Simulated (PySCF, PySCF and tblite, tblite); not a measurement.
# C₄H₁₂AsB: a path driven as pyramidal inversion, and NMR exchange

Aim: the barrier and rate of pyramidal inversion in C₄H₁₂AsB (`CB(C)[As](C)C`), and what it does to NMR lines.

Programs: PySCF 2.14.0 with density-fitted response routines of our own, and tblite 0.8.0. All values are computed, except where a source is named. Atoms count from 0 throughout.

## Step 1: The molecule as given

18 atoms, charge 0, multiplicity 1; geometry from: force field or distance geometry start.

Bonds of the start (Å): As3–C4 1.98, As3–C5 1.97, B1–As3 2.05, B1–C2 1.58, C0–B1 1.61, C0–H6 1.11, C0–H7 1.11, C0–H8 1.11, C2–H10 1.12, C2–H11 1.10, C2–H9 1.11, C4–H12 1.11, C4–H13 1.10, C4–H14 1.11, C5–H15 1.11, C5–H16 1.11, C5–H17 1.11.

## Step 2: GFN2-xTB relaxation, start minimum

What the job is given:

```
{"job": {"xc": "GFN2-xTB", "basis": "xTB", "kind": "relax"}, "charge": 0, "multiplicity": 1}
C      1.634600    -1.369400     0.746100
B      0.932000    -0.097800     0.062500
C      1.540400     0.478600    -1.280300
As    -0.563000     0.893400     1.063400
C     -1.753900    -0.691000     1.134700
C     -1.435900     1.610700    -0.550100
H      1.522700    -2.241700     0.073300
H      1.151000    -1.585900     1.725000
H      2.707300    -1.159600     0.916300
H      1.844500     1.532000    -1.119700
H      0.757400     0.443300    -2.081300
H      2.403900    -0.120000    -1.605400
H     -2.786500    -0.360000     1.392600
H     -1.391700    -1.395500     1.902500
H     -1.771300    -1.197400     0.147100
H     -0.805900     2.422700    -0.959700
H     -2.420100     2.032200    -0.269300
H     -1.574400     0.811700    -1.309200
```

Run with:

```console
OMP_NUM_THREADS=1 python ens_run.py task.json out
```

This one command runs the whole study; its stages follow in the order run.

Output:

```text
step      E/eV     max force
  0    -496.28303    0.959
  1    -496.36815    0.535
  2    -496.42715    0.339
  3    -496.43570    0.218
  4    -496.44298    0.133
  5    -496.44531    0.147
  6    -496.45058    0.154
  7    -496.45281    0.142
  8    -496.45457    0.135
  9    -496.45579    0.130
 10    -496.45713    0.108
 11    -496.45830    0.109
 12    -496.45933    0.076
 13    -496.46014    0.073
 14    -496.46085    0.066
 15    -496.46162    0.098
 16    -496.46243    0.100
 17    -496.46300    0.083
 18    -496.46329    0.047
 19    -496.46342    0.039
 20    -496.46352    0.033
 21    -496.46363    0.034
 22    -496.46375    0.038
 23    -496.46388    0.051
 24    -496.46403    0.055
 25    -496.46419    0.042
 26    -496.46434    0.035
 27    -496.46446    0.031
 28    -496.46456    0.026
 29    -496.46464    0.023
 30    -496.46471    0.021
 31    -496.46478    0.020
 32    -496.46483    0.020
 33    -496.46488    0.014
 34    -496.46490    0.011
 35    -496.46492    0.010
 36    -496.46495    0.014
 37    -496.46497    0.012
 38    -496.46499    0.012
 39    -496.46501    0.012
 40    -496.46504    0.019
 41    -496.46508    0.028
 42    -496.46514    0.027
 43    -496.46520    0.015
 44    -496.46523    0.016
 45    -496.46525    0.016
 46    -496.46528    0.018
 47    -496.46532    0.020
 48    -496.46537    0.017
 49    -496.46540    0.014
 50    -496.46543    0.016
 51    -496.46546    0.015
 52    -496.46549    0.012
 53    -496.46552    0.013
 54    -496.46554    0.013
 55    -496.46557    0.022
 56    -496.46563    0.032
 57    -496.46573    0.037
 58    -496.46586    0.026
 59    -496.46594    0.017
 60    -496.46598    0.017
 61    -496.46600    0.015
 62    -496.46604    0.015
 63    -496.46608    0.017
 64    -496.46612    0.017
 65    -496.46615    0.015
 66    -496.46619    0.021
 67    -496.46624    0.019
 68    -496.46629    0.016
 69    -496.46633    0.014
 70    -496.46637    0.017
 71    -496.46644    0.025
 72    -496.46654    0.031
 73    -496.46671    0.044
 74    -496.46691    0.043
 75    -496.46707    0.025
 76    -496.46716    0.021
 77    -496.46720    0.019
 78    -496.46724    0.017
 79    -496.46727    0.013
 80    -496.46729    0.013
 81    -496.46731    0.012
 82    -496.46733    0.012
 83    -496.46734    0.014
 84    -496.46736    0.014
 85    -496.46738    0.011
 86    -496.46739    0.010
 87    -496.46741    0.012
 88    -496.46744    0.016
 89    -496.46748    0.021
 90    -496.46754    0.026
 91    -496.46761    0.024
 92    -496.46766    0.017
 93    -496.46770    0.015
 94    -496.46773    0.016
 95    -496.46775    0.013
 96    -496.46777    0.011
 97    -496.46780    0.013
 98    -496.46783    0.015
 99    -496.46790    0.025
100    -496.46800    0.031
101    -496.46814    0.030
102    -496.46828    0.023
103    -496.46837    0.023
104    -496.46844    0.023
105    -496.46849    0.020
106    -496.46854    0.026
107    -496.46860    0.021
108    -496.46869    0.017
109    -496.46873    0.021
110    -496.46880    0.017
111    -496.46883    0.013
112    -496.46887    0.013
113    -496.46889    0.010
114    -496.46892    0.012
115    -496.46894    0.013
116    -496.46896    0.014
117    -496.46899    0.015
118    -496.46902    0.013
119    -496.46904    0.011
120    -496.46906    0.010
121    -496.46908    0.010
122    -496.46910    0.010
123    -496.46913    0.014
124    -496.46917    0.013
125    -496.46921    0.013
126    -496.46925    0.016
127    -496.46929    0.016
128    -496.46932    0.013
129    -496.46935    0.012
130    -496.46937    0.013
131    -496.46940    0.015
132    -496.46943    0.014
133    -496.46952    0.020
134    -496.46957    0.021
135    -496.46969    0.024
136    -496.46977    0.023
137    -496.46983    0.020
138    -496.46987    0.025
139    -496.46993    0.021
140    -496.46999    0.022
141    -496.47004    0.023
142    -496.47012    0.024
143    -496.47022    0.038
144    -496.47036    0.044
145    -496.47049    0.033
146    -496.47059    0.025
147    -496.47065    0.019
148    -496.47071    0.022
149    -496.47077    0.026
150    -496.47084    0.027
151    -496.47091    0.028
152    -496.47100    0.031
153    -496.47104    0.023
154    -496.47111    0.024
155    -496.47115    0.020
156    -496.47121    0.015
157    -496.47127    0.022
158    -496.47136    0.029
159    -496.47145    0.028
160    -496.47156    0.031
161    -496.47168    0.045
162    -496.47176    0.054
163    -496.47194    0.033
164    -496.47206    0.023
165    -496.47215    0.026
166    -496.47224    0.024
167    -496.47233    0.023
168    -496.47240    0.019
169    -496.47245    0.031
170    -496.47249    0.014
171    -496.47253    0.011
172    -496.47257    0.007
173    -496.47259    0.015
174    -496.47262    0.015
175    -496.47263    0.010
176    -496.47264    0.008
177    -496.47265    0.008
178    -496.47266    0.008
179    -496.47267    0.006
180    -496.47267    0.004
181    -496.47268    0.005
182    -496.47268    0.006
183    -496.47269    0.007
184    -496.47269    0.005
185    -496.47270    0.006
186    -496.47270    0.006
187    -496.47271    0.007
188    -496.47271    0.007
189    -496.47272    0.007
190    -496.47273    0.008
191    -496.47274    0.009
192    -496.47275    0.010
193    -496.47276    0.009
194    -496.47277    0.006
195    -496.47278    0.006
196    -496.47278    0.004
197    -496.47279    0.005
198    -496.47279    0.005
199    -496.47280    0.005
200    -496.47280    0.003
201    -496.47280    0.003
```

The energy fell by 0.190 eV, and the atoms moved 0.31 Å (root mean square).

## Step 3: Relaxed scan, inversion

What the job is given:

```
{"job": {"xc": "GFN2-xTB", "basis": "xTB", "coordinate": [["t", [5, 1, 4, 3], 0.3333333333333333], ["t", [1, 4, 5, 3], 0.3333333333333333], ["t", [4, 5, 1, 3], 0.3333333333333333]], "kind": "drive"}, "charge": 0, "multiplicity": 1}
C      1.529219    -1.392574     0.673499
B      0.980804    -0.046942     0.065013
C      1.709711     0.608228    -1.167985
As    -0.584849     0.887350     0.945233
C     -1.733930    -0.708891     1.232628
C     -1.515453     1.538052    -0.685274
H      0.918969    -2.219104     0.301790
H      1.447344    -1.425697     1.761406
H      2.559477    -1.621024     0.403875
H      2.066398     1.605326    -0.898941
H      1.021818     0.758977    -2.001844
H      2.562327     0.045123    -1.544599
H     -2.733911    -0.394099     1.530776
H     -1.325766    -1.331624     2.026054
H     -1.816288    -1.305575     0.325704
H     -0.972555     2.374329    -1.121644
H     -2.515857     1.884453    -0.426118
H     -1.606217     0.750009    -1.431232
```

Output:

```text
point  coordinate     E/eV
  0    -39.800     -496.33811
  1    -28.400     -496.00396
  2    -14.800     -495.64852
  3     -0.100     -495.49208
  4     14.800     -495.65923
  5     28.000     -495.99067
  6     39.600     -496.32835
  7     48.500     -496.45935
```

The highest point is number 3, 19.5 kcal/mol above the first.

## Step 4: Nudged elastic band, leg 1

Changed since step 3:

```diff
@@ -1,2 +1,2 @@
-{"job": {"xc": "GFN2-xTB", "basis": "xTB", "coordinate": [["t", [5, 1, 4, 3], 0.3333333333333333], ["t", [1, 4, 5, 3], 0.3333333333333333], ["t", [4, 5, 1, 3], 0.3333333333333333]], "kind": "drive"}, "charge": 0, "multiplicity": 1}
+{"job": {"xc": "GFN2-xTB", "basis": "xTB", "kind": "neb"}, "charge": 0, "multiplicity": 1}
 C      1.529219    -1.392574     0.673499
```

Output:

```text
image   E - E0 / eV
  0       0.0000
  1       0.0251
  2       0.2058
  3       0.6914
  4       0.1578
  5       0.0181
  6      -0.0000
```

The run did not converge, so its numbers are no properties of the molecule.

## Step 5: Saddle search, leg 1

What the job is given:

```
{"job": {"xc": "GFN2-xTB", "basis": "xTB", "kind": "saddle"}, "charge": 0, "multiplicity": 1}
C      1.763375    -1.414191     0.711616
B      1.104169    -0.230566    -0.135571
C      1.966054     0.638904    -1.160802
As    -0.715321     0.152477     0.081903
C     -1.990737    -0.732503     1.285520
C     -1.792908     1.518784    -0.831813
H      1.842123    -2.327543     0.120844
H      1.186474    -1.663872     1.604718
H      2.772941    -1.170226     1.036334
H      2.594921     1.359400    -0.637357
H      1.337731     1.206896    -1.849988
H      2.638131     0.026198    -1.758696
H     -2.437486    -0.008715     1.967868
H     -1.478644    -1.494671     1.868111
H     -2.788557    -1.207896     0.713308
H     -1.164752     2.109781    -1.494478
H     -2.252933     2.182803    -0.099430
H     -2.584583     1.054939    -1.422088
```

Output:

```text
step      E/eV     max force
  0    -495.49208   0.0297
  1    -495.49720   0.1426
  2    -495.49560   0.0388
  3    -495.49763   0.0260
  4    -495.49952   0.0881
  5    -495.49858   0.0139
  6    -495.49965   0.0118
  7    -495.50107   0.0414
  8    -495.50031   0.0100
  9    -495.50121   0.0177
 10    -495.50192   0.0301
 11    -495.50264   0.0229
 12    -495.50333   0.0427
 13    -495.50396   0.0495
 14    -495.50450   0.0392
 15    -495.50449   0.1040
 16    -495.50477   0.0213
 17    -495.50499   0.0220
 18    -495.50513   0.0157
 19    -495.50518   0.0120
 20    -495.50518   0.0095
 21    -495.50519   0.0000
lowest wavenumbers (cm-1): -232.6 91.0 101.2 105.6 106.0 118.9
```

Point group C2v; 1 imaginary mode, 233i cm⁻¹, carried by As3, B1, C5, C4. Steps downhill from it reached both ends.

## Step 6: Shieldings, start: PBE0/pcSseg-1 in water

What the job is given:

```
{"job": {"kind": "nmr", "xc": "PBE0", "basis": "pcSseg-1", "solvent": "water", "pop": false}, "charge": 0, "multiplicity": 1}
C      1.529219    -1.392574     0.673499
B      0.980804    -0.046942     0.065013
C      1.709711     0.608228    -1.167985
As    -0.584849     0.887350     0.945233
C     -1.733930    -0.708891     1.232628
C     -1.515453     1.538052    -0.685274
H      0.918969    -2.219104     0.301790
H      1.447344    -1.425697     1.761406
H      2.559477    -1.621024     0.403875
H      2.066398     1.605326    -0.898941
H      1.021818     0.758977    -2.001844
H      2.562327     0.045123    -1.544599
H     -2.733911    -0.394099     1.530776
H     -1.325766    -1.331624     2.026054
H     -1.816288    -1.305575     0.325704
H     -0.972555     2.374329    -1.121644
H     -2.515857     1.884453    -0.426118
H     -1.606217     0.750009    -1.431232
```

Output:

```text
coarse grid: 62896 points
cycle   1  E = -2419.5378968370  dE = -6.411e-01  |g| = 8.371e-01  |ddm| = 3.733e+00
cycle   2  E = -2419.5212281442  dE =  1.667e-02  |g| = 7.526e-01  |ddm| = 9.812e-01
cycle   3  E = -2419.6172938140  dE = -9.607e-02  |g| = 1.070e-01  |ddm| = 6.151e-01
cycle   4  E = -2419.6198468177  dE = -2.553e-03  |g| = 2.193e-02  |ddm| = 1.329e-01
cycle   5  E = -2419.6199727188  dE = -1.259e-04  |g| = 5.924e-03  |ddm| = 2.655e-02
cycle   6  E = -2419.6199810323  dE = -8.313e-06  |g| = 9.093e-04  |ddm| = 6.083e-03
final grid: 133584 points
cycle   7  E = -2419.6199560611  dE = -1.468e-07  |g| = 1.019e-03  |ddm| = 3.813e-03
cycle   8  E = -2419.6199559620  dE =  9.915e-08  |g| = 1.271e-03  |ddm| = 2.570e-03
cycle   9  E = -2419.6199563561  dE = -3.941e-07  |g| = 7.098e-05  |ddm| = 1.284e-03
cycle  10  E = -2419.6199563572  dE = -1.143e-09  |g| = 1.372e-05  |ddm| = 1.056e-04
cycle  11  E = -2419.6199563573  dE = -4.411e-11  |g| = 6.937e-06  |ddm| = 1.838e-05
converged SCF energy = -2419.6199563573

GIAO shielding tensors (ppm)
atom      isotropic    diamagn.    paramagn.     s11        s22        s33       span
  0 C      168.365     253.893     -85.528    148.313    170.985    185.796     37.482
  1 B       -7.101     188.207    -195.308    -85.184    -52.216    116.096    201.280
  2 C      169.066     253.997     -84.931    148.342    175.385    183.472     35.130
  3 As    1547.068    2879.203   -1332.135   1453.611   1526.896   1660.696    207.085
  4 C      179.004     249.808     -70.803    162.704    183.416    190.892     28.188
  5 C      178.157     249.731     -71.573    162.818    181.713    189.942     27.124
  6 H       30.534      31.559      -1.026     26.027     30.539     35.034      9.007
  7 H       30.055      31.550      -1.496     25.181     31.018     33.964      8.783
  8 H       30.301      30.493      -0.192     26.148     28.832     35.923      9.775
  9 H       30.332      30.619      -0.287     25.632     30.059     35.305      9.674
 10 H       30.214      32.205      -1.990     25.154     31.461     34.028      8.873
 11 H       30.340      30.884      -0.544     26.322     28.924     35.774      9.452
 12 H       30.692      29.917       0.775     25.049     27.904     39.124     14.076
 13 H       30.520      30.980      -0.460     25.191     27.822     38.546     13.355
 14 H       30.605      32.153      -1.548     25.754     28.285     37.775     12.020
 15 H       30.540      30.878      -0.338     25.427     27.602     38.592     13.166
 16 H       30.716      29.899       0.817     25.036     28.001     39.110     14.074
 17 H       30.544      32.137      -1.593     25.828     28.204     37.600     11.771
```

Run time: 14 s. Hardware: 1 thread of AMD EPYC 9R45, shared host; peak memory 1 GiB.

This run: HOMO -6.37 eV, LUMO -0.78 eV; dipole 1.82 D.

## Step 7: Shieldings, saddle of leg 1: PBE0/pcSseg-1 in water

What the job is given:

```
{"job": {"kind": "nmr", "xc": "PBE0", "basis": "pcSseg-1", "solvent": "water", "pop": false}, "charge": 0, "multiplicity": 1}
C      1.770102    -1.383778     0.728832
B      1.090549    -0.225696    -0.132510
C      1.951397     0.613555    -1.181057
As    -0.729088     0.150900     0.088601
C     -1.994878    -0.733350     1.305731
C     -1.790607     1.516821    -0.845724
H      2.199090    -2.157578     0.093384
H      1.065955    -1.874304     1.403613
H      2.588202    -1.002824     1.338904
H      2.782698     1.126346    -0.698804
H      1.360932     1.372194    -1.698336
H      2.390860    -0.027705    -1.944114
H     -2.416540    -0.016836     2.011801
H     -1.478983    -1.510818     1.865296
H     -2.812961    -1.190021     0.747235
H     -1.155199     2.056015    -1.545186
H     -2.212513     2.230120    -0.136552
H     -2.609017     1.056959    -1.401114
```

Output:

```text
coarse grid: 62896 points
cycle   1  E = -2419.5232806684  dE = -5.302e-01  |g| = 8.475e-01  |ddm| = 3.675e+00
cycle   2  E = -2419.4992597823  dE =  2.402e-02  |g| = 7.943e-01  |ddm| = 9.817e-01
cycle   3  E = -2419.6020003144  dE = -1.027e-01  |g| = 1.221e-01  |ddm| = 6.734e-01
cycle   4  E = -2419.6052038359  dE = -3.204e-03  |g| = 3.884e-02  |ddm| = 1.651e-01
cycle   5  E = -2419.6056332498  dE = -4.294e-04  |g| = 7.569e-03  |ddm| = 4.206e-02
cycle   6  E = -2419.6056491336  dE = -1.588e-05  |g| = 1.889e-03  |ddm| = 9.848e-03
cycle   7  E = -2419.6056501233  dE = -9.897e-07  |g| = 7.808e-04  |ddm| = 2.666e-03
final grid: 133584 points
cycle   8  E = -2419.6056825386  dE = -1.466e-08  |g| = 8.530e-04  |ddm| = 2.039e-03
cycle   9  E = -2419.6056824575  dE =  8.108e-08  |g| = 9.757e-04  |ddm| = 1.473e-03
cycle  10  E = -2419.6056826848  dE = -2.273e-07  |g| = 1.253e-04  |ddm| = 8.777e-04
cycle  11  E = -2419.6056826883  dE = -3.466e-09  |g| = 3.726e-06  |ddm| = 1.069e-04
cycle  12  E = -2419.6056826883  dE = -9.095e-12  |g| = 3.269e-06  |ddm| = 1.297e-05
converged SCF energy = -2419.6056826883

GIAO shielding tensors (ppm)
atom      isotropic    diamagn.    paramagn.     s11        s22        s33       span
  0 C      180.360     253.304     -72.943    164.419    187.412    189.251     24.832
  1 B       46.513     192.100    -145.587     -0.722     26.342    113.918    114.640
  2 C      180.367     253.300     -72.933    164.427    187.418    189.255     24.828
  3 As    1377.689    2883.895   -1506.206   1273.492   1280.270   1579.304    305.811
  4 C      179.045     250.239     -71.194    171.719    172.909    192.507     20.788
  5 C      179.029     250.234     -71.205    171.708    172.879    192.501     20.792
  6 H       31.075      30.469       0.606     27.311     28.032     37.884     10.573
  7 H       30.599      33.153      -2.553     24.689     32.098     35.011     10.322
  8 H       31.075      30.470       0.604     27.313     28.027     37.885     10.572
  9 H       31.076      30.469       0.607     27.310     28.032     37.884     10.574
 10 H       30.598      33.151      -2.553     24.687     32.096     35.010     10.324
 11 H       31.076      30.469       0.607     27.314     28.027     37.886     10.572
 12 H       29.864      29.769       0.096     23.989     27.113     38.491     14.503
 13 H       29.719      30.886      -1.166     23.334     28.128     37.696     14.362
 14 H       29.864      29.769       0.096     23.989     27.112     38.492     14.503
 15 H       29.720      30.886      -1.166     23.334     28.130     37.695     14.361
 16 H       29.864      29.768       0.096     23.990     27.112     38.491     14.501
 17 H       29.865      29.769       0.096     23.991     27.113     38.491     14.500
```

Wall time 14 s (1 thread of AMD EPYC 9R45, shared host); peak memory 0.94 GiB.

In short: HOMO -5.69 eV, LUMO 0.23 eV; dipole 2.47 D.

## Step 8: Kinetics and line shapes

What the job is given:

```
{"job": {"smiles": "CB(C)[As](C)C", "charge": 0, "mult": 1, "motion": "inversion", "what": "arsenic", "atoms": [3], "drives": [{"terms": [["t", [5, 1, 4, 3], 0.3333333333333333], ["t", [1, 4, 5, 3], 0.3333333333333333], ["t", [4, 5, 1, 3], 0.3333333333333333]], "neg": true, "n": 8}], "study": "path", "level": {"kind": "nmr", "xc": "PBE0", "basis": "pcSseg-1", "solvent": "water"}, "fields": [300, 600, 700], "first": 0, "seed": 88, "kind": "path"}, "charge": 0, "multiplicity": 1}
C      1.529219    -1.392574     0.673499
B      0.980804    -0.046942     0.065013
C      1.709711     0.608228    -1.167985
As    -0.584849     0.887350     0.945233
C     -1.733930    -0.708891     1.232628
C     -1.515453     1.538052    -0.685274
H      0.918969    -2.219104     0.301790
H      1.447344    -1.425697     1.761406
H      2.559477    -1.621024     0.403875
H      2.066398     1.605326    -0.898941
H      1.021818     0.758977    -2.001844
H      2.562327     0.045123    -1.544599
H     -2.733911    -0.394099     1.530776
H     -1.325766    -1.331624     2.026054
H     -1.816288    -1.305575     0.325704
H     -0.972555     2.374329    -1.121644
H     -2.515857     1.884453    -0.426118
H     -1.606217     0.750009    -1.431232
```

Output:

```text
stationary points (kcal/mol above the start)
  n  kind          group   xTB      DFT    lowest mode
  0  minimum      C1       0.00     0.00      10.7
  1  saddle       C2v     22.31     9.59    -232.6
  2  minimum      C1      -0.00     0.00      23.2

GFN2-xTB energies: T/K, barrier G, reaction G (kcal/mol), k forward, k back (1/s)
 150.00    22.55     0.15   2.17e-21   3.59e-21
 200.00    22.66     0.19   3.59e-13   5.84e-13
 250.00    22.79     0.24   3.14e-08   5.04e-08
 298.15    22.92     0.28   4.94e-05   7.86e-05
 350.00    23.07     0.32     0.0143     0.0226
 400.00    23.23     0.36      0.844       1.32
 500.00    23.58     0.44        257        399

PBE0/pcSseg-1 + D3(BJ), IEF-PCM water energies: T/K, barrier G, reaction G (kcal/mol), k forward, k back (1/s)
 150.00     9.83     0.15     0.0074     0.0123
 200.00     9.94     0.19       28.6       46.5
 250.00    10.07     0.24   4.14e+03   6.65e+03
 298.15    10.20     0.28   1.04e+05   1.66e+05
 350.00    10.35     0.32   1.25e+06   1.98e+06
 400.00    10.51     0.36   7.52e+06   1.18e+07
 500.00    10.86     0.44   9.33e+07   1.45e+08
```

Barriers by level (kcal/mol; entropies in cal/(mol K)). Zero-point and thermal terms come from xTB in every row. ΔG‡ leaves symmetry out; the rate counts equivalent paths (a factor of 0.5); effective ΔG‡, where given, is the barrier that would give that rate by Eyring's equation alone:

```
                                level    ΔE‡  with zero-point    ΔH‡   ΔS‡  ΔG‡ (298 K)  ΔE of reaction  k at 298 K (1/s)  effective ΔG‡
                             GFN2-xTB  22.31            22.30  21.84  -3.6        22.92            0.00           4.9e-05          23.33
PBE0/pcSseg-1 + D3(BJ), IEF-PCM water   9.59             9.58   9.12  -3.6        10.20            0.00             1e+05          10.61
```

Sites that the driver pairs across this motion, and where their lines would merge (no couplings; faster rotations or exchange between molecules can average them sooner):

```
 nucleus  sites: shielding (ppm)  proton frequency (MHz)  spread (Hz)  coalescence (K)  lines at 298 K
$^{13}$C    C4: 179.0; C5: 178.2                     300           64              214               1
$^{13}$C    C4: 179.0; C5: 178.2                     600          128              220               1
$^{13}$C    C4: 179.0; C5: 178.2                     700          149              222               1
$^{13}$C    C0: 168.4; C2: 169.1                     300           53              212               1
$^{13}$C    C0: 168.4; C2: 169.1                     600          106              218               1
$^{13}$C    C0: 168.4; C2: 169.1                     700          124              220               1
```

(Continued in part 2 of 2.)
